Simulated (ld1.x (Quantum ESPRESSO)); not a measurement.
# A TM potential for germanium, from input to tests

Do these settings give a usable potential? It is generated, then checked for transferability, scattering, ghosts and hardness.

Method: ld1.x (Quantum ESPRESSO) 7.5, PBE, scalar-relativistic.

### 1 The atom and the settings

The settings as typed:

| Quantity | Value |
| --- | --- |
| element | germanium (Ge, Z = 32) |
| type | norm-conserving Troullier–Martins (Kleinman–Bylander form) |
| frozen core | [Ar] 3d10 |
| valence charge | 4 |
| reference configuration | 4s1 4p3 |
| partial waves | 4s (bound): rc 1.35 bohr; 4p (bound): rc 1.60 bohr; 4d channel at -0.05 Ry: rc 1.60 bohr |
| local potential | all-electron potential smoothed inside 1.35 bohr (lloc = -2) |
| core correction | Bessel-smoothed model core inside 1.00 bohr |

The outer shells as boxes (Hund's rule for the drawing; the calculation is spin-unpolarised):

```
[Ar] core
3d [↑↓][↑↓][↑↓][↑↓][↑↓]
4s [↑ ]
4p [↑ ][↑ ][↑ ]
```

The nodes and maxima of the atom's own shells, from an earlier all-electron run, set the scale for the radii.

All-electron outer shells of the reference configuration (PBE, scalar-relativistic, ld1.x):

| shell | level (eV) | outermost node (bohr) | outermost maximum (bohr) |
| --- | --- | --- | --- |
| 3p | -117.41 | 0.23 | 0.54 |
| 3d | -31.05 | – | 0.50 |
| 4s | -12.69 | 0.77 | 1.73 |
| 4p | -4.58 | 0.82 | 2.16 |

### 2 Generating the potential

The input, Ge.in:

```
 &input
   title='Ge', zed=32., rel=1, dft='PBE', iswitch=3,
   config='[Ar] 3d10 4s1 4p3 4d-2',
   nld=3, rlderiv=1.75, eminld=-3.0, emaxld=5.0, deld=0.02
 /
 &inputp
   pseudotype=2, tm=.true., lloc=-2, rcloc=1.35,
   nlcc=.true., new_core_ps=.true., rcore=1.00,
   file_pseudopw='Ge.UPF', file_wfcaegen='ae.wfc', file_wfcncgen='nc.wfc', file_beta='beta', file_chi='chi'
 /
3
4S  1  0   1.00   0.00  1.35  1.35  0.0
4P  2  1   3.00   0.00  1.60  1.60  0.0
4D  3  2  -2.00  -0.05  1.60  1.60  0.0
 &test
   configts(1)='4s1 4p3'
 /
```

Command:

```sh
$ ld1.x < Ge.in > Ge.out
```

The output, Ge.out (without the banner and most projector matrices):

```text
     Program LD1 v.7.5
     --------------------------- All-electron run ----------------------------

     Ge
     scalar relativistic calculation

     atomic number is 32.00
     dft =PBE   lsd =0 sic =0 latt =0  beta=0.20 tr2=1.0E-14
     Exchange-correlation= PBE
                           (   1   4   3   4   0   0   0)
     mesh =1207 r(mesh) = 100.41023 a.u. xmin = -7.00 dx = 0.01250
     1 Ry =  13.60569312 eV, c = 137.03599908

     n l     nl                  e(Ry)          e(Ha)          e(eV)
     1 0     1S 1( 2.00)      -805.7647      -402.8823    -10962.9868
     2 0     2S 1( 2.00)      -100.9528       -50.4764     -1373.5327
     2 1     2P 1( 6.00)       -88.2315       -44.1157     -1200.4503
     3 0     3S 1( 2.00)       -12.5157        -6.2578      -170.2842
     3 1     3P 1( 6.00)        -8.6294        -4.3147      -117.4087
     3 2     3D 1(10.00)        -2.2821        -1.1410       -31.0495
     4 0     4S 1( 1.00)        -0.9325        -0.4662       -12.6867
     4 1     4P 1( 3.00)        -0.3369        -0.1684        -4.5831

     final scf error:  7.4E-15 reached in  35 iterations

     Etot =   -4197.084042 Ry,   -2098.542021 Ha,  -57104.237489 eV

     Ekin =    4273.083513 Ry,    2136.541757 Ha,   58138.262967 eV
     Encl =  -10111.719486 Ry,   -5055.859743 Ha, -137576.952274 eV
     Eh   =    1800.433334 Ry,     900.216667 Ha,   24496.143427 eV
     Exc  =    -158.881403 Ry,     -79.440701 Ha,   -2161.691609 eV

     normalization and overlap integrals

     s(1S/1S) =  1.000000  <r> =   0.0470  <r2> =    0.0030  r(max) =   0.0309
     s(2S/2S) =  1.000000  <r> =   0.2100  <r2> =    0.0520  r(max) =   0.1754
     s(2P/2P) =  1.000000  <r> =   0.1837  <r2> =    0.0414  r(max) =   0.1418
     s(3S/3S) =  1.000000  <r> =   0.6242  <r2> =    0.4494  r(max) =   0.5402
     s(3P/3P) =  1.000000  <r> =   0.6469  <r2> =    0.4926  r(max) =   0.5402
     s(3D/3D) =  1.000000  <r> =   0.7341  <r2> =    0.6907  r(max) =   0.5012
     s(4S/4S) =  1.000000  <r> =   2.0845  <r2> =    5.0180  r(max) =   1.7277
     s(4P/4P) =  1.000000  <r> =   2.7865  <r2> =    9.2245  r(max) =   2.1636

     ------------------------ End of All-electron run ------------------------

     --------------------- Generating NC pseudopotential ---------------------

      Generating local potential from pseudized AE potential:
      Matching radius rcloc =   1.3500
      Enforcing V''(0)=0 (lloc=-2)

      Local pseudo, rcloc= 1.362 Estimated cut-off energy=    17.03 Ry

      Computing core charge for nlcc:

       r > 1.01 : true rho core
      Core charge pseudized with two Bessel functions
      Integrated core pseudo-charge :  17.07

      Wfc   4S  rcut= 1.362  Using Troullier-Martins method

      Wfc   4P  rcut= 1.583  Using Troullier-Martins method

      Wfc   4D  rcut= 1.583  Using Troullier-Martins method

     ------------------- End of pseudopotential generation -------------------

     [... the all-electron block is printed once more ...]


     Computing logarithmic derivative in   1.76039
     Computing logarithmic derivative in   1.76039
     Computing the partial wave expansion
     R is outside the sphere for l=    0 j= 0.00
     R is outside the sphere for l=    1 j= 0.00
     R is outside the sphere for l=    2 j= 0.00

     ---------------------- Testing the pseudopotential ----------------------

     Ge
     scalar relativistic calculation

     atomic number is 32.00   valence charge is  4.00
     dft =PBE   lsd =0 sic =0 latt =0  beta=0.20 tr2=1.0E-14
     mesh =1207 r(mesh) = 100.41023 xmin = -7.00 dx = 0.01250

     n l     nl             e AE (Ry)        e PS (Ry)    De AE-PS (Ry)
     1 0     4S   1( 1.00)       -0.93246       -0.93246       -0.00000
     2 1     4P   1( 3.00)       -0.33685       -0.33685       -0.00001

     eps = 6.3E-18  iter =  4

     Etot =   -4197.084042 Ry,   -2098.542021 Ha,  -57104.237489 eV
     Etotps =   -49.871737 Ry,     -24.935869 Ha,    -678.539551 eV

     Ekin =       2.881283 Ry,       1.440641 Ha,      39.201848 eV
     Encl =     -14.643559 Ry,      -7.321780 Ha,    -199.235773 eV
     Ehrt =       5.570861 Ry,       2.785431 Ha,      75.795429 eV
     Ecxc =     -45.208794 Ry,     -22.604397 Ha,    -615.096981 eV
     (Ecc =     -42.766663 Ry,     -21.383332 Ha,    -581.870095 eV)
     Epseu=       1.528472 Ry,       0.764236 Ha,      20.795927 eV

     ---------------------- End of pseudopotential test ----------------------
```

Wall time 1.1 s (1 thread of Neoverse-V2, shared host). This counts the later configuration tests of the new file too.

All-electron and pseudo partial waves u(r) = r·R(r), from the program's wave files:

```
r (bohr)    4s AE   4s PS    4p AE   4p PS
   0.080   0.0885  0.0286   0.1401  0.0026
   0.160   0.2077  0.0568   0.1140  0.0104
   0.240   0.0274  0.0846  -0.0293  0.0229
   0.320  -0.1901  0.1116  -0.1628  0.0396
   0.400  -0.3227  0.1378  -0.2396  0.0598
   0.480  -0.3528  0.1636  -0.2576  0.0827
   0.560  -0.3030  0.1897  -0.2304  0.1076
   0.640  -0.2032  0.2174  -0.1737  0.1339
   0.720  -0.0780  0.2486  -0.1004  0.1613
   0.800   0.0548  0.2853  -0.0197  0.1900
   0.880   0.1841  0.3295   0.0623  0.2202
   0.960   0.3033  0.3824   0.1417  0.2525
   1.040   0.4087  0.4437   0.2161  0.2875
   1.120   0.4990  0.5102   0.2843  0.3254
   1.200   0.5742  0.5762   0.3456  0.3659
   1.280   0.6349  0.6350   0.4000  0.4080
   1.360   0.6822  0.6822   0.4475  0.4497
   1.440   0.7174  0.7174   0.4886  0.4889
   1.520   0.7420  0.7420   0.5235  0.5235
   1.600   0.7574  0.7574   0.5529  0.5529
   1.680   0.7648  0.7648   0.5770  0.5770
   1.760   0.7653  0.7653   0.5964  0.5964
   1.840   0.7600  0.7600   0.6116  0.6116
   1.920   0.7499  0.7499   0.6227  0.6227
   2.000   0.7357  0.7357   0.6304  0.6304
   2.080   0.7183  0.7183   0.6348  0.6348
```

### 3 Testing the new file in other configurations

The input, Ge.test.in:

```
 &input
   title='Ge', zed=32., rel=1, dft='PBE', iswitch=2,
   config='[Ar] 3d10 4s1 4p3 4d-2'
 /
 &test
   file_pseudo='Ge.UPF', nconf=8,
   configts(1)='4s1 4p3',
   configts(2)='4s2 4p2',
   configts(3)='4s2 4p1',
   configts(4)='4s2 4p0',
   configts(5)='4s2 4p1.5',
   configts(6)='4s1 4p0',
   configts(7)='4s1 4p2',
   configts(8)='4s2 4p2.3'
 /
```

Command:

```sh
$ ld1.x < Ge.test.in > Ge.test.out
```

Ge.test.out, the pseudopotential blocks:

```text
     ---------------------- Testing the pseudopotential ----------------------

     Ge
     scalar relativistic calculation

     atomic number is 32.00   valence charge is  4.00
     dft =PBE   lsd =0 sic =0 latt =0  beta=0.20 tr2=1.0E-14
     mesh =1207 r(mesh) = 100.41023 xmin = -7.00 dx = 0.01250

     n l     nl             e AE (Ry)        e PS (Ry)    De AE-PS (Ry)
     1 0     4S   1( 1.00)       -0.93246       -0.93246       -0.00000
     2 1     4P   1( 3.00)       -0.33685       -0.33685       -0.00001

     eps = 8.6E-18  iter =  4

     Etot =   -4197.084042 Ry,   -2098.542021 Ha,  -57104.237489 eV
     Etotps =   -49.871737 Ry,     -24.935869 Ha,    -678.539550 eV

     Ekin =       2.881283 Ry,       1.440641 Ha,      39.201848 eV
     Encl =     -14.643559 Ry,      -7.321780 Ha,    -199.235773 eV
     Ehrt =       5.570861 Ry,       2.785431 Ha,      75.795429 eV
     Ecxc =     -45.208794 Ry,     -22.604397 Ha,    -615.096981 eV
     (Ecc =     -42.766663 Ry,     -21.383332 Ha,    -581.870095 eV)
     Epseu=       1.528472 Ry,       0.764236 Ha,      20.795927 eV

     ---------------------- End of pseudopotential test ----------------------

     ---------------------- Testing the pseudopotential ----------------------

     Ge
     scalar relativistic calculation

     atomic number is 32.00   valence charge is  4.00
     dft =PBE   lsd =0 sic =0 latt =0  beta=0.20 tr2=1.0E-14
     mesh =1207 r(mesh) = 100.41023 xmin = -7.00 dx = 0.01250

     n l     nl             e AE (Ry)        e PS (Ry)    De AE-PS (Ry)
     1 0     4S   1( 2.00)       -0.86222       -0.86067       -0.00156
     2 1     4P   1( 2.00)       -0.28630       -0.28615       -0.00014

     eps = 3.2E-15  iter = 10

     Etot =   -4197.669992 Ry,   -2098.834996 Ha,  -57112.209742 eV
     Etotps =   -50.457023 Ry,     -25.228512 Ha,    -686.502772 eV
     dEtot_ae =      -0.585950 Ry
     dEtot_ps =      -0.585286 Ry,   Delta E=      -0.000664 Ry

     Ekin =       2.565417 Ry,       1.282708 Ha,      34.904276 eV
     Encl =     -15.270343 Ry,      -7.635171 Ha,    -207.763600 eV
     Ehrt =       5.808965 Ry,       2.904482 Ha,      79.034989 eV
     Ecxc =     -45.360874 Ry,     -22.680437 Ha,    -617.166130 eV
     (Ecc =     -42.766663 Ry,     -21.383332 Ha,    -581.870095 eV)
     Epseu=       1.799812 Ry,       0.899906 Ha,      24.487693 eV

     ---------------------- End of pseudopotential test ----------------------

     ---------------------- Testing the pseudopotential ----------------------

     Ge
     scalar relativistic calculation

     atomic number is 32.00   valence charge is  4.00
     dft =PBE   lsd =0 sic =0 latt =0  beta=0.20 tr2=1.0E-14
     mesh =1207 r(mesh) = 100.41023 xmin = -7.00 dx = 0.01250

     n l     nl             e AE (Ry)        e PS (Ry)    De AE-PS (Ry)
     1 0     4S   1( 2.00)       -1.45956       -1.45833       -0.00123
     2 1     4P   1( 1.00)       -0.82628       -0.82603       -0.00025

     eps = 2.0E-17  iter =  6

     Etot =   -4197.122869 Ry,   -2098.561434 Ha,  -57104.765750 eV
     Etotps =   -49.910128 Ry,     -24.955064 Ha,    -679.061885 eV
     dEtot_ae =      -0.038826 Ry
     dEtot_ps =      -0.038391 Ry,   Delta E=      -0.000436 Ry

     Ekin =       2.131828 Ry,       1.065914 Ha,      29.005003 eV
     Encl =     -12.591050 Ry,      -6.295525 Ha,    -171.309966 eV
     Ehrt =       3.684336 Ry,       1.842168 Ha,      50.127942 eV
     Ecxc =     -44.920120 Ry,     -22.460060 Ha,    -611.169363 eV
     (Ecc =     -42.766663 Ry,     -21.383332 Ha,    -581.870095 eV)
     Epseu=       1.784878 Ry,       0.892439 Ha,      24.284498 eV

     ---------------------- End of pseudopotential test ----------------------

     ---------------------- Testing the pseudopotential ----------------------

     Ge
     scalar relativistic calculation

     atomic number is 32.00   valence charge is  4.00
     dft =PBE   lsd =0 sic =0 latt =0  beta=0.20 tr2=1.0E-14
     mesh =1207 r(mesh) = 100.41023 xmin = -7.00 dx = 0.01250

     n l     nl             e AE (Ry)        e PS (Ry)    De AE-PS (Ry)
     1 0     4S   1( 2.00)       -2.14976       -2.15251        0.00275
     2 1     4P   1( 0.00)       -1.45571       -1.45820        0.00249

     eps = 2.5E-17  iter =  7

     Etot =   -4195.988126 Ry,   -2097.994063 Ha,  -57089.326796 eV
     Etotps =   -48.774495 Ry,     -24.387248 Ha,    -663.610813 eV
     dEtot_ae =       1.095916 Ry
     dEtot_ps =       1.097242 Ry,   Delta E=      -0.001326 Ry

     Ekin =       1.378830 Ry,       0.689415 Ha,      18.759940 eV
     Encl =      -9.294145 Ry,      -4.647073 Ha,    -126.453290 eV
     Ehrt =       1.852982 Ry,       0.926491 Ha,      25.211101 eV
     Ecxc =     -44.388251 Ry,     -22.194126 Ha,    -603.932926 eV
     (Ecc =     -42.766663 Ry,     -21.383332 Ha,    -581.870095 eV)
     Epseu=       1.676090 Ry,       0.838045 Ha,      22.804362 eV

     ---------------------- End of pseudopotential test ----------------------

     ---------------------- Testing the pseudopotential ----------------------

     Ge
     scalar relativistic calculation

     atomic number is 32.00   valence charge is  4.00
     dft =PBE   lsd =0 sic =0 latt =0  beta=0.20 tr2=1.0E-14
     mesh =1207 r(mesh) = 100.41023 xmin = -7.00 dx = 0.01250

     n l     nl             e AE (Ry)        e PS (Ry)    De AE-PS (Ry)
     1 0     4S   1( 2.00)       -1.14653       -1.14489       -0.00164
     2 1     4P   1( 1.50)       -0.54268       -0.54232       -0.00035

     eps = 5.4E-15  iter =  9

     Etot =   -4197.464058 Ry,   -2098.732029 Ha,  -57109.407861 eV
     Etotps =   -50.251191 Ry,     -25.125595 Ha,    -683.702283 eV
     dEtot_ae =      -0.380015 Ry
     dEtot_ps =      -0.379454 Ry,   Delta E=      -0.000562 Ry

     Ekin =       2.388682 Ry,       1.194341 Ha,      32.499676 eV
     Encl =     -14.017585 Ry,      -7.008793 Ha,    -190.718964 eV
     Ehrt =       4.731699 Ry,       2.365850 Ha,      64.378046 eV
     Ecxc =     -45.154996 Ry,     -22.577498 Ha,    -614.365018 eV
     (Ecc =     -42.766663 Ry,     -21.383332 Ha,    -581.870095 eV)
     Epseu=       1.801009 Ry,       0.900505 Ha,      24.503978 eV

     ---------------------- End of pseudopotential test ----------------------

     ---------------------- Testing the pseudopotential ----------------------

     Ge
     scalar relativistic calculation

     atomic number is 32.00   valence charge is  4.00
     dft =PBE   lsd =0 sic =0 latt =0  beta=0.20 tr2=1.0E-14
     mesh =1207 r(mesh) = 100.41023 xmin = -7.00 dx = 0.01250

     n l     nl             e AE (Ry)        e PS (Ry)    De AE-PS (Ry)
     1 0     4S   1( 1.00)       -2.97339       -2.99248        0.01909  !
     2 1     4P   1( 0.00)       -2.20993       -2.22489        0.01496  !

     eps = 7.5E-15  iter =  5

     Etot =   -4193.431031 Ry,   -2096.715516 Ha,  -57054.535744 eV
     Etotps =   -46.207284 Ry,     -23.103642 Ha,    -628.682123 eV
     dEtot_ae =       3.653011 Ry
     dEtot_ps =       3.664453 Ry,   Delta E=      -0.011442 Ry

     Ekin =       0.762308 Ry,       0.381154 Ha,      10.371723 eV
     Encl =      -4.874925 Ry,      -2.437462 Ha,     -66.326728 eV
     Ehrt =       0.488818 Ry,       0.244409 Ha,       6.650705 eV
     Ecxc =     -43.615034 Ry,     -21.807517 Ha,    -593.412770 eV
     (Ecc =     -42.766663 Ry,     -21.383332 Ha,    -581.870095 eV)
     Epseu=       1.031550 Ry,       0.515775 Ha,      14.034947 eV

     ---------------------- End of pseudopotential test ----------------------

     ---------------------- Testing the pseudopotential ----------------------

     Ge
     scalar relativistic calculation

     atomic number is 32.00   valence charge is  4.00
     dft =PBE   lsd =0 sic =0 latt =0  beta=0.20 tr2=1.0E-14
     mesh =1207 r(mesh) = 100.41023 xmin = -7.00 dx = 0.01250

     n l     nl             e AE (Ry)        e PS (Ry)    De AE-PS (Ry)
     1 0     4S   1( 1.00)       -1.53157       -1.53271        0.00113
     2 1     4P   1( 2.00)       -0.88375       -0.88435        0.00060

     eps = 6.7E-15  iter =  9

     Etot =   -4196.482228 Ry,   -2098.241114 Ha,  -57096.049396 eV
     Etotps =   -49.269681 Ry,     -24.634841 Ha,    -670.348166 eV
     dEtot_ae =       0.601814 Ry
     dEtot_ps =       0.602056 Ry,   Delta E=      -0.000242 Ry

     Ekin =       2.478131 Ry,       1.239066 Ha,      33.716692 eV
     Encl =     -11.958670 Ry,      -5.979335 Ha,    -162.705988 eV
     Ehrt =       3.481062 Ry,       1.740531 Ha,      47.362262 eV
     Ecxc =     -44.755595 Ry,     -22.377798 Ha,    -608.930896 eV
     (Ecc =     -42.766663 Ry,     -21.383332 Ha,    -581.870095 eV)
     Epseu=       1.485390 Ry,       0.742695 Ha,      20.209765 eV

     ---------------------- End of pseudopotential test ----------------------

     ---------------------- Testing the pseudopotential ----------------------

     Ge
     scalar relativistic calculation

     atomic number is 32.00   valence charge is  4.00
     dft =PBE   lsd =0 sic =0 latt =0  beta=0.20 tr2=1.0E-14
     mesh =1207 r(mesh) = 100.41023 xmin = -7.00 dx = 0.01250

     n l     nl             e AE (Ry)        e PS (Ry)    De AE-PS (Ry)
     1 0     4S   1( 2.00)       -0.70960       -0.70820       -0.00140
     2 1     4P   1( 2.30)       -0.14906       -0.14907        0.00001

     eps = 2.0E-15  iter =  7

     Etot =   -4197.734933 Ry,   -2098.867466 Ha,  -57113.093307 eV
     Etotps =   -50.521949 Ry,     -25.260974 Ha,    -687.386130 eV
     dEtot_ae =      -0.650891 Ry
     dEtot_ps =      -0.650212 Ry,   Delta E=      -0.000679 Ry

     Ekin =       2.632404 Ry,       1.316202 Ha,      35.815684 eV
     Encl =     -15.922778 Ry,      -7.961389 Ha,    -216.640433 eV
     Ehrt =       6.440984 Ry,       3.220492 Ha,      87.634047 eV
     Ecxc =     -45.466215 Ry,     -22.733107 Ha,    -618.599367 eV
     (Ecc =     -42.766663 Ry,     -21.383332 Ha,    -581.870095 eV)
     Epseu=       1.793656 Ry,       0.896828 Ha,      24.403939 eV

     ---------------------- End of pseudopotential test ----------------------
```

Energies count from the reference configuration 4s1 4p3; the error is all-electron less pseudo.

```tsv
valence configuration	charge	ΔE all-electron (eV)	error AE − PS (meV)
4s2 4p2	0	-7.972	-9.0
4s2 4p1	+1	-0.528	-5.9
4s2 4p0	+2	14.911	-18
4s2 4p1.5	+0.5	-5.170	-7.6
4s1 4p0	+3	49.702	-156
4s1 4p2	+1	8.188	-3.3
4s2 4p2.3	-0.3	-8.856	-9.2
```

### 4 Scattering by logarithmic derivatives

Taken from the files of the generation run. The phase is arctan(r·u′/u) with u = r·R, unwrapped, with energies in Ry. A pole is an energy at which the radial function vanishes at the test radius. The pseudo phase is shifted by a multiple of π to meet the all-electron one at the reference energy. Levels narrower than the energy grid can be missing from the poles. The last column is the largest difference on the grid between −1 and +1 Ry.

| channel | radius (bohr) | reference (Ry) | poles AE | poles PS | window around the reference with phases within 0.05 rad (Ry) | largest difference near zero (rad) |
| --- | --- | --- | --- | --- | --- | --- |
| s | 1.76 | -0.93 | 4.00 | 2.15 | below 1.1 | 0.040 |
| p | 1.76 | -0.34 | none | 4.08 | below 1.3 | 0.036 |
| d | 1.76 | -0.05 | -2.06 | none | -1.4 to 1.1 | 0.026 |

Phases (rad) along the scan:

| E (Ry) | s AE | s PS | p AE | p PS |
| --- | --- | --- | --- | --- |
| -3.00 | 1.048 | 1.039 | 1.189 | 1.180 |
| -2.52 | 0.948 | 0.939 | 1.146 | 1.139 |
| -2.04 | 0.792 | 0.784 | 1.090 | 1.084 |
| -1.56 | 0.533 | 0.528 | 1.013 | 1.008 |
| -1.08 | 0.110 | 0.110 | 0.899 | 0.896 |
| -0.60 | -0.416 | -0.419 | 0.722 | 0.722 |
| -0.12 | -0.830 | -0.844 | 0.434 | 0.434 |
| 0.36 | -1.082 | -1.109 | -0.005 | -0.017 |
| 0.84 | -1.235 | -1.275 | -0.494 | -0.530 |
| 1.32 | -1.334 | -1.393 | -0.859 | -0.910 |
| 1.80 | -1.404 | -1.492 | -1.086 | -1.143 |
| 2.28 | -1.455 | -1.606 | -1.228 | -1.290 |
| 2.76 | -1.495 | -1.848 | -1.322 | -1.391 |
| 3.24 | -1.528 | -3.540 | -1.390 | -1.466 |
| 3.72 | -1.556 | -4.382 | -1.440 | -1.528 |
| 4.20 | -1.581 | -4.529 | -1.480 | -1.585 |
| 4.68 | -1.603 | -4.596 | -1.513 | -1.641 |

### 5 Cutoff and ghost test in a Bessel basis

This step uses the generator's waves and projectors in a separate script. Basis: spherical Bessel functions vanishing at 20 bohr, q² up to the cutoff; potential fixed at the reference.

All-electron valence levels (Ry): 4s -0.9325, 4p -0.3368. The lowest levels of each channel (Ry) by cutoff; the last column sums, over occupied levels, occupation times the distance from the level at 400 Ry. A positive value is a state of the box, at any cutoff.

```csv
cutoff (Ry),s #1,p #1,d #1,f #1,Σ f·Δε (mRy)
8,-0.8807,-0.3312,0.0496,0.1092,68.6
12,-0.9085,-0.3326,0.0484,0.1092,36.7
21,-0.9135,-0.3338,0.0477,0.1092,28.1
30,-0.9216,-0.3349,0.0477,0.1092,16.7
35,-0.9267,-0.3358,0.0475,0.1092,8.8
45,-0.9299,-0.3366,0.0465,0.1092,3.4
55,-0.9301,-0.3366,0.0434,0.1092,3.1
80,-0.9318,-0.3368,-0.1607,0.1092,0.7
100,-0.9321,-0.3368,-1.9556,0.1092,0.4
400,-0.9325,-0.3368,-5.0556,0.1092,0.0
```

The sum stays within 10 mRy from 35 Ry and within 1 mRy from 80 Ry. The sum leaves out empty levels, which can need more. Ghost test: ghost state, bound below the all-electron valence or empty levels of the same l: d at -68.8 eV.

### 6 What came out

```
                                                quantity                  value
               cutoffs for 10 and 1 mRy, occupied levels        35 Ry and 80 Ry
                                            bound ghosts         d at -68.79 eV
                            largest test error (AE − PS)  -156 meV, for 4s1 4p0
largest phase difference near zero energy, channels read              0.040 rad
```

What this shows: It has a bound ghost (d), a state that the atom doesn't have, and that rules the file out. By total energies transferability is poor: the largest error is 156 meV on 49.7 eV, for 4s1 4p0. That test lies far up in energy; among those under 40 eV, nearer to bonding, the largest error is 18 meV. By its cutoff, 35 Ry for the looser tolerance, it is soft on the atom at that tolerance. The slowest level is 4s: taken alone it needs 80 Ry to come within 1 mRy, against 40 Ry for 4p. Near zero energy the largest phase difference among the channels read is 0.04 rad, in the s channel. All of this concerns the isolated atom, not yet a solid.
